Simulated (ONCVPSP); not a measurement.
**An ONCV potential for gallium, from input to tests**

Task: generate the file, and judge it by its errors in other configurations, its logarithmic derivatives, its ghosts and its cutoff.

Program: ONCVPSP 4.0.1.1 (patched build). Reference atom: PBE, scalar-relativistic, spherical and spin-unpolarised. All values are calculated.

### 1 Settings

The settings as typed:

```
element                 : gallium (Ga, Z = 31)
type                    : optimised norm-conserving Vanderbilt (ONCV)
frozen core             : [Ar] 3d10
valence charge          : 3
reference configuration : 4s2 4p1
partial waves           : 4s: rc 1.55 bohr, ncon 4, nbas 7, qcut 3.5 1/bohr, local; 4p: rc 2.80 bohr, ncon 3, nbas 6, qcut 2.5 1/bohr, 2 projectors, debl 0.6 Ha; d scattering state at 0.16 Ha: rc 2.70 bohr, ncon 3, nbas 8, qcut 3.1 1/bohr, 1 projector
local potential         : the s channel
core correction         : not asked for
```

The nodes and maxima of the atom's own shells, from an earlier all-electron run, set the scale for the radii.

All-electron outer shells of the reference configuration (PBE, scalar-relativistic, ld1.x):

| shell | level (eV) | outermost node (bohr) | outermost maximum (bohr) |
| --- | --- | --- | --- |
| 3p | -98.86 | 0.24 | 0.56 |
| 3d | -19.15 | – | 0.53 |
| 4s | -8.95 | 0.81 | 1.90 |
| 4p | -2.58 | 0.87 | 2.53 |

### 2 Generating the potential

Contents of Ga.dat:

```
# ATOM AND REFERENCE CONFIGURATION
# atsym  z   nc   nv     iexc    psfile
  Ga 31.00    6    2        4      upf
#
#   n    l    f
    1    0    2.00
    2    0    2.00
    2    1    6.00
    3    0    2.00
    3    1    6.00
    3    2   10.00
    4    0    2.00
    4    1    1.00
#
# PSEUDOPOTENTIAL AND OPTIMIZATION
# lmax
    2
#
#   l,   rc,      ep,       ncon, nbas, qcut
    0    1.55    0.00    4    7    3.50
    1    2.80    0.00    3    6    2.50
    2    2.70    0.16    3    8    3.10
#
# LOCAL POTENTIAL
# lloc, lpopt,  rc(5),   dvloc0
    0    5    1.55    0.00
#
# VANDERBILT-KLEINMAN-BYLANDER PROJECTORs
# l, nproj, debl
    0    0    3.00
    1    2    0.60
    2    1    3.80
#
# MODEL CORE CHARGE
# icmod, fcfact, rcfact
    0    0.00    0.00
#
# LOG DERIVATIVE ANALYSIS
# epsh1, epsh2, depsh
   -2.00    5.00    0.02
#
# OUTPUT GRID
# rlmax, drl
    6.00    0.01
#
# TEST CONFIGURATIONS
# ncnf
    4
# nvcnf
#   n    l    f
    2
    4    0    2.00
    4    1    0.00
#
    2
    4    0    1.00
    4    1    0.00
#
    2
    4    0    2.00
    4    1    0.50
#
    2
    4    0    1.00
    4    1    1.00
#
```

On the command line:

```
$ oncvpsp.x < Ga.dat > Ga.out
```

What the program wrote to Ga.out (without the consistency checks and plot data):

```text
ONCVPSP  (Optimized Norm-Conservinng Vanderbilt PSeudopotential)
scalar-relativistic version 4.0.1.1, modified

#   n    l    f        energy (Ha)
    1    0    2.00    -3.7594425E+02
    2    0    2.00    -4.6389588E+01
    2    1    6.00    -4.0381495E+01
    3    0    2.00    -5.4435284E+00
    3    1    6.00    -3.6330117E+00
    3    2   10.00    -7.0391502E-01
    4    0    2.00    -3.2885947E-01
    4    1    1.00    -9.4783800E-02

Reference configufation results
  iterations    31
  all-electron total energy (Ha)   -1.94393780D+03

Begin loop to  construct optimized pseudo wave functions
and semi-local pseudopoentials for all angular momenta

Calculating optimized projector #   1

 for l=   0

    Fraction of norm inside rc  0.181717
    Optimizing pswf for qcut=   3.51 a_B^-1,  ecut=   6.17 Ha
    Residual kinetic energy error=  2.52D-03 Ha

    Energy error per electron        Cutoff
         Ha          eV             Ha
         0.01000     0.27211        4.67
         0.00100     0.02721        7.65
         0.00010     0.00272       26.40
         0.00001     0.00027       50.19

   Wellstate for l =  1  n =  5
     eigenvalue =   0.5052
     asymptotic potential =   1.0052
     half-point radius =  5.2408

Calculating optimized projector #   1

 for l=   1

    Fraction of norm inside rc  0.404280
    Optimizing pswf for qcut=   2.49 a_B^-1,  ecut=   3.11 Ha
    Residual kinetic energy error=  3.69D-05 Ha

    Energy error per electron        Cutoff
         Ha          eV             Ha
         0.01000     0.27211        1.35
         0.00100     0.02721        2.13
         0.00010     0.00272        2.80
         0.00001     0.00027        4.71

Calculating optimized projector #   2

 for l=   1

    Fraction of norm inside rc  0.273749
    Optimizing pswf for qcut=   2.49 a_B^-1,  ecut=   3.11 Ha
    Residual kinetic energy error=  1.00D-04 Ha

    Energy error per electron        Cutoff
         Ha          eV             Ha
         0.01000     0.27211        1.89
         0.00100     0.02721        2.47
         0.00010     0.00272        3.15
         0.00001     0.00027       15.56

   Wellstate for l =  2  n =  4
     eigenvalue =   0.1600
     asymptotic potential =   0.6600
     half-point radius =  7.9781

Calculating optimized projector #   1

 for l=   2

    Fraction of norm inside rc  0.088791
    Optimizing pswf for qcut=   3.10 a_B^-1,  ecut=   4.80 Ha
    Residual kinetic energy error=  9.11D-05 Ha

    Energy error per electron        Cutoff
         Ha          eV             Ha
         0.01000     0.27211        1.02
         0.00100     0.02721        2.41
         0.00010     0.00272        4.78
         0.00001     0.00027       32.81

Construct Vanderbilt / Kleinmman-Bylander projectors

B matrix Hermiticity error, ll=   1
   1   2    1.9535E-05

  Orthonormal projector coefficients -1.6594E+01  4.3184E-01

Pseudoatom total energy   -2.096146

Diagnostic tests using Vanderbilt-Kleinman-Bylander pseudopotentials
  1 or more projectors used as specified by nproj input data

   l    rcore       rmatch      e in        delta e   norm test  slope test

   0   1.5507269   1.5978104  -0.3288595  -0.0000005   1.0000021   0.9999977

   1   2.8037251   2.8888522  -0.0947838   0.0000036   1.0000288   1.0001676
   1   2.8037251   2.8888522   0.5052162  -0.0000001   1.0000662   1.0000662

   2   2.7048771   2.7870030   0.1600000  -0.0001564   0.9999639   0.9999639

 Testing for bound ghosts
   n   l    E NL Schr. Eq   E Basis Diag.   E Cutoff

       1                       -7.247675     19.50  WARNING - GHOST(-)
   2   1       -0.094780       -0.091118     19.50

 Testing for highly-localized positive-energy ghosts
       l    <radius>/rc     E Basis Diag.   E Cutoff

Test configuration 0

   n   l     f        eae           eps        diff
   1   0  2.0000 -375.94425129
   2   0  2.0000  -46.38958798
   2   1  6.0000  -40.38149478
   3   0  2.0000   -5.44352838
   3   1  6.0000   -3.63301169
   3   2 10.0000   -0.70391502
   4   0  2.0000   -0.32885947   -0.32885994   -4.74D-07
   4   1  1.0000   -0.09478380   -0.09478023    3.57D-06

    Total energies and differences
      AE_ref= -1.94393780D+03  AE_tst= -1.94393780D+03  dif=  0.00D+00
      PS_ref= -2.09614630D+00  PS_tst= -2.09614630D+00  dif= -1.78D-15
      PSP excitation error=  1.78D-15

Test configuration 1

   n   l     f        eae           eps        diff
   1   0  2.0000 -376.25088414
   2   0  2.0000  -46.69347132
   2   1  6.0000  -40.68571976
   3   0  2.0000   -5.74784119
   3   1  6.0000   -3.93746457
   3   2 10.0000   -1.00775638
   4   0  2.0000   -0.60019325   -0.60073958   -5.46D-04

    Total energies and differences
      AE_ref= -1.94393780D+03  AE_tst= -1.94372876D+03  dif=  2.09D-01
      PS_ref= -2.09614630D+00  PS_tst= -1.88735421D+00  dif=  2.09D-01
      PSP excitation error=  2.45D-04

Test configuration 2

   n   l     f        eae           eps        diff
   1   0  2.0000 -376.70002363
   2   0  2.0000  -47.13262576
   2   1  6.0000  -41.12570041
   3   0  2.0000   -6.19075951
   3   1  6.0000   -4.38038008
   3   2 10.0000   -1.44638641
   4   0  1.0000   -0.95804225   -0.95138420    6.66D-03

    Total energies and differences
      AE_ref= -1.94393780D+03  AE_tst= -1.94295231D+03  dif=  9.85D-01
      PS_ref= -2.09614630D+00  PS_tst= -1.11230764D+00  dif=  9.84D-01
      PSP excitation error=  1.65D-03

Test configuration 3

   n   l     f        eae           eps        diff
   1   0  2.0000 -376.08603799
   2   0  2.0000  -46.53045542
   2   1  6.0000  -40.52248217
   3   0  2.0000   -5.58454472
   3   1  6.0000   -3.77408849
   3   2 10.0000   -0.84483076
   4   0  2.0000   -0.45671221   -0.45700328   -2.91D-04
   4   1  0.5000   -0.20660640   -0.20638006    2.26D-04

    Total energies and differences
      AE_ref= -1.94393780D+03  AE_tst= -1.94386319D+03  dif=  7.46D-02
      PS_ref= -2.09614630D+00  PS_tst= -2.02157803D+00  dif=  7.46D-02
      PSP excitation error=  4.38D-05

Test configuration 4

   n   l     f        eae           eps        diff
   1   0  2.0000 -376.32065050
   2   0  2.0000  -46.75986497
   2   1  6.0000  -40.75221099
   3   0  2.0000   -5.81717299
   3   1  6.0000   -4.00670842
   3   2 10.0000   -1.07488577
   4   0  1.0000   -0.64029182   -0.63897623    1.32D-03
   4   1  1.0000   -0.36536893   -0.36574738   -3.78D-04

    Total energies and differences
      AE_ref= -1.94393780D+03  AE_tst= -1.94345782D+03  dif=  4.80D-01
      PS_ref= -2.09614630D+00  PS_tst= -1.61647112D+00  dif=  4.80D-01
      PSP excitation error=  3.02D-04
```

It took 4.1 s on 1 thread of Neoverse-N1, shared host.

Partial waves on a coarse radial grid (AE all-electron, PS pseudo):

```tsv
r (bohr)	4p AE	4p PS
0.140	0.1131	0.0050
0.280	-0.0652	0.0199
0.420	-0.1921	0.0440
0.560	-0.1952	0.0763
0.700	-0.1233	0.1156
0.840	-0.0218	0.1602
0.980	0.0839	0.2084
1.120	0.1820	0.2583
1.260	0.2680	0.3081
1.400	0.3407	0.3562
1.540	0.4006	0.4010
1.680	0.4488	0.4413
1.820	0.4866	0.4764
1.960	0.5152	0.5054
2.100	0.5358	0.5282
2.240	0.5496	0.5447
2.380	0.5574	0.5549
2.520	0.5602	0.5593
2.660	0.5588	0.5586
2.800	0.5538	0.5538
2.940	0.5460	0.5460
3.080	0.5358	0.5358
3.220	0.5238	0.5238
3.360	0.5103	0.5103
3.500	0.4957	0.4957
3.640	0.4803	0.4803
```

### 3 The configuration tests of the same run

Excitation and ionisation energies from 4s2 4p1, with the error of the potential.

```csv
valence configuration,charge,ΔE all-electron (eV),error AE − PS (meV)
4s2 4p0,+1,5.688,+6.7
4s1 4p0,+2,26.817,+45
4s2 4p0.5,+0.5,2.030,+1.2
4s1 4p1,+1,13.061,+8.2
```

### 4 Does it scatter like the atom?

Taken from the files of the generation run. The phase is arctan(r·R′/R) of the radial function R, unwrapped, with energies in Ha. A pole is an energy at which the radial function vanishes at the test radius. The pseudo phase is shifted by a multiple of π to meet the all-electron one at the reference energy. Levels narrower than the energy grid can be missing from the poles. The last column is the largest difference on the grid between −0.5 and +0.5 Ha.

| channel | radius (bohr) | reference (Ha) | poles AE | poles PS | window around the reference with phases within 0.05 rad (Ha) | largest difference near zero (rad) |
| --- | --- | --- | --- | --- | --- | --- |
| s | 1.57 | -0.33 | 3.90 | 3.08 | below 2.8 | 0.010 |
| p | 2.84 | -0.09 | 0.53, 3.56 | 0.53, 4.05 | below 1.5 | 0.001 |
| d | 2.74 | 0.16 | -0.69, 1.54, 4.83 | 1.44 | -0.5 to 2.3 | 0.026 |

Phases (rad) along the scan:

```tsv
E (Ha)	d AE	d PS	s AE	s PS
-1.98	1.351	-1.783	0.976	0.955
-1.62	1.323	-1.808	0.853	0.834
-1.26	1.281	-1.842	0.666	0.651
-0.90	1.189	-1.893	0.378	0.369
-0.54	-1.925	-1.983	-0.030	-0.032
-0.18	-2.167	-2.180	-0.468	-0.469
0.18	-2.831	-2.831	-0.807	-0.813
0.54	-4.040	-4.066	-1.030	-1.042
0.90	-4.468	-4.494	-1.175	-1.194
1.26	-4.632	-4.657	-1.275	-1.298
1.62	-4.733	-4.761	-1.347	-1.375
1.98	-4.831	-4.866	-1.402	-1.435
2.34	-4.988	-5.039	-1.445	-1.485
2.70	-5.564	-5.628	-1.481	-1.528
3.06	-7.237	-7.142	-1.512	-1.568
3.42	-7.606	-7.555	-1.539	-1.608
3.78	-7.720	-7.685	-1.563	-1.650
4.14	-7.781	-7.752	-1.586	-1.699
4.50	-7.822	-7.795	-1.608	-1.761
4.86	-7.856	-7.829	-1.630	-1.851
```

### 5 Convergence and ghost test

From the same output: the cutoffs (Ha) at which the residual kinetic energy of the hardest occupied pseudo-wave falls to 1 and 0.1 mHa per electron are 7.7 Ha and 26 Ha.

The program's own ghost test: GHOST(-) flagged for p at -197.2 eV; no localised positive-energy state flagged.

Cutoff (Ha) at which the first wave of each channel reaches a given error (Ha per electron):

```tsv
error	s	p	d
1.0e-02	4.7	1.4	1.0
3.2e-03	5.9	1.8	1.6
1.0e-03	7.7	2.1	2.4
3.2e-04	14.5	2.5	3.5
1.0e-04	26.4	2.8	4.8
3.2e-05	37.2	3.3	14.2
1.0e-05	50.2	4.7	32.8
```

### 6 What came out

| quantity | value |
| --- | --- |
| cutoffs for 1 and 0.1 mHa per electron, occupied waves | 7.7 Ha and 26 Ha |
| bound ghosts | p at -197.22 eV |
| GHOST(+) flags | none at low energy |
| largest test error (AE − PS) | +45 meV, for 4s1 4p0 |
| largest phase difference near zero energy, channels read | 0.026 rad |

**Reading.** A bound ghost (p) makes it unfit for use: electrons can fall into a state that the atom doesn't have. The worst unpolarised test, 4s1 4p0, is off by 45 meV on 26.8 eV; by total energies transferability rates as fair. By its cutoff, 7.7 Ha for the looser tolerance, it is soft on the atom at that tolerance. The tighter tolerance needs 26 Ha, and converged work needs a cutoff nearer that. At the looser tolerance the 4s wave is the slowest; 4p needs 2 Ha. Near zero energy the phases of the channels with partial waves agree within 0.026 rad. These are tests on the free atom; a crystal test is still owed.
